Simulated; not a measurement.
# C2H6AlCl: rigid torsion scan, by script

The task is a rigid torsion scan, for C2H6AlCl.

Program: the Python package of the program. Level of theory: CAM-B3LYP/cc-pVDZ. These are calculated values, not measurements.

## Step 1: The structure

Bond lengths: C1–Al2 1.929 Å, Al2–C3 1.963 Å, C3–Cl4 1.816 Å, C1–H5 1.124 Å, C1–H6 1.167 Å, C1–H7 1.109 Å, Al2–H8 1.565 Å, C3–H9 1.154 Å, C3–H10 1.124 Å. Angles (14 of 15 angles, heavy atoms first): C1–Al2–C3 119.0°, Al2–C3–Cl4 112.7°, C1–Al2–H8 121.6°, C3–Al2–H8 119.4°, Al2–C1–H5 113.5°, Al2–C1–H6 111.4°, Al2–C1–H7 111.6°, Al2–C3–H9 110.5°, Al2–C3–H10 111.3°, Cl4–C3–H9 108.3°, Cl4–C3–H10 109.2°, H5–C1–H6 106.7°, H5–C1–H7 107.9°, H6–C1–H7 105.3°.

The script holds or builds the structure itself.

## Step 2: The code

Input file run_torsion.py:

```python
'''Rigid torsion scan of C2H6AlCl.'''

import dft as az
from ase import Atoms

BASIS = 'cc-pVDZ'
FUNCTIONAL = 'CAM-B3LYP'
FORCE_TOL = 0.02


def main() -> None:
    atoms = Atoms(['C', 'Al', 'C', 'Cl', 'H', 'H', 'H', 'H', 'H', 'H'], positions=[
        (-1.499, 0.3323, -0.7009),
        (-0.2646, -0.6137, 0.4396),
        (1.5914, 0.0145, 0.562),
        (2.4428, 0.005, -1.042),
        (-1.179, 0.3662, -1.7774),
        (-1.6346, 1.4394, -0.3562),
        (-2.5136, -0.1128, -0.6614),
        (-0.6983, -1.8862, 1.2411),
        (2.1933, -0.6431, 1.2949),
        (1.6448, 1.0473, 1.0033),
    ])

    # start the scan from a relaxed geometry
    first = az.Crystal.molecule_from_ase(atoms).calculation()
    first = first.basis(gaussian=BASIS)
    first = first.functional(FUNCTIONAL).relax(force_tolerance=FORCE_TOL, max_steps=80)
    atoms.positions = first.run(threads=1, backend='cpu').report['positions_ang']

    start = atoms.get_dihedral(2, 1, 0, 4)
    energies = {}
    for turn in range(0, 121, 15):
        turned = atoms.copy()
        turned.set_dihedral(2, 1, 0, 4, start + turn, indices=[0, 4, 5, 6])
        model = (
            az.Crystal.molecule_from_ase(turned).calculation()
            .basis(gaussian=BASIS)
            .functional(FUNCTIONAL)
        )
        energies[round((start + turn) % 360)] = model.run(threads=1, backend='cpu').report['free_energy_ev']
    floor = min(energies.values())
    print('dihedral C2-Al1-C0-H4 (deg)   E - E(min) (kJ/mol)')
    for angle, e in sorted(energies.items()):
        print(f'{angle:8d} {96.485332 * (e - floor):14.3f}  ' + '#' * int(30 * (e - floor) / max(max(energies.values()) - floor, 1e-9)))


if __name__ == '__main__':
    main()
```

## Step 3: Running it

Launch:

```console
$ python run_torsion.py
```

The program printed:

```text
dihedral C2-Al1-C0-H4 (deg)   E - E(min) (kJ/mol)
      17          0.000
      32          0.226  ####
      47          0.740  ##############
      62          1.279  ########################
      77          1.560  ##############################
      92          1.452  ###########################
     107          1.049  ####################
     122          0.592  ###########
     137          0.335  ######
```

Wall time 80 s (1 thread of Intel Xeon 6975P-C (Granite Rapids), shared host); peak memory 0.31 GiB.

## Step 4: How the relaxation of run 0 went

The steps of the relaxation:

| step | energy from step 1 (eV) | largest force component (eV/Å) |
| --- | --- | --- |
| 1 | 0.0000 | 1.7735 |
| 2 | -0.1619 | 0.7562 |
| 3 | -0.1889 | 0.1426 |
| 4 | -0.1984 | 0.0880 |
| 5 | -0.2170 | 0.2891 |
| 6 | -0.2374 | 0.4912 |
| 7 | -0.2616 | 0.4531 |
| 8 | -0.2685 | 0.2440 |
| 9 | -0.2774 | 0.0591 |
| 10 | -0.2798 | 0.0515 |
| 11 | -0.2814 | 0.0243 |
| 12 | -0.2594 | 0.4888 |
| 13 | -0.2827 | 0.0098 |
| 14 | -0.2828 | 0.1324 |
| 15 | -0.2843 | 0.0390 |
| 16 | -0.2851 | 0.0058 |
| 17 | -0.2711 | 0.3995 |
| 18 | -0.2858 | 0.0420 |
| 19 | -0.2860 | 0.0616 |
| 20 | -0.2863 | 0.0369 |
| 21 | -0.2864 | 0.0277 |
| 22 | -0.2866 | 0.0062 |
| 23 | -0.2867 | 0.0187 |

Step 1 is the start. Steps 12, 17 were tried and not accepted.

Before: Bond lengths: C1–Al2 1.929 Å, Al2–C3 1.963 Å, C3–Cl4 1.816 Å, C1–H5 1.124 Å, C1–H6 1.167 Å, C1–H7 1.109 Å, Al2–H8 1.565 Å, C3–H9 1.154 Å, C3–H10 1.124 Å. Angles (14 of 15 angles, heavy atoms first): C1–Al2–C3 119.0°, Al2–C3–Cl4 112.7°, C1–Al2–H8 121.6°, C3–Al2–H8 119.4°, Al2–C1–H5 113.5°, Al2–C1–H6 111.4°, Al2–C1–H7 111.6°, Al2–C3–H9 110.5°, Al2–C3–H10 111.3°, Cl4–C3–H9 108.3°, Cl4–C3–H10 109.2°, H5–C1–H6 106.7°, H5–C1–H7 107.9°, H6–C1–H7 105.3°.

After: Bond lengths: C1–Al2 1.955 Å, Al2–C3 1.974 Å, Al2–Cl4 2.613 Å, C3–Cl4 1.871 Å, C1–H5 1.102 Å, C1–H6 1.105 Å, C1–H7 1.103 Å, Al2–H8 1.585 Å, C3–H9 1.096 Å, C3–H10 1.096 Å. Angles (14 of 19 angles, heavy atoms first): C1–Al2–C3 119.7°, C1–Al2–Cl4 110.8°, C3–Al2–Cl4 45.5°, Al2–C3–Cl4 85.6°, Al2–Cl4–C3 48.9°, C1–Al2–H8 124.0°, C3–Al2–H8 116.3°, Cl4–Al2–H8 107.7°, Al2–C1–H5 112.5°, Al2–C1–H6 110.4°, Al2–C1–H7 111.7°, Al2–C3–H9 121.3°, Al2–C3–H10 121.6°, Cl4–C3–H9 105.4°.

Run 0 is this relaxation; the runs after it count from 1.

## Step 5: The engine's runs

One row for each of the 9 runs:

```csv
run,turn (°),energy from run 1 (eV),SCF cycles,CPU time (s)
1,0,0.0000,16,1.9
2,15,0.0023,16,1.9
3,30,0.0077,16,1.9
4,45,0.0133,16,2
5,60,0.0162,16,1.9
6,75,0.0150,16,1.9
7,90,0.0109,16,1.9
8,105,0.0061,16,1.9
9,120,0.0035,16,1.9
```

## Step 6: Summary of results

| quantity | value |
| --- | --- |
| runs compared | 9 |
| range of energy | 0.016 eV |
| lowest point, turn (°) | 0 |

The lowest point lies at a turn of 0°, the highest 0.016 eV (1.6 kJ/mol) above it at 60°. The rest of the molecule is held rigid, so the true barrier is lower. Run 0: After 20 moves the largest shift is 1.019 Å, of atom 4 (Cl). So large a move can change the bonding: the results belong to the relaxed structure. The scan is rigid, so its barriers lie above those of a relaxed path; they are electronic energies in a modest basis. 
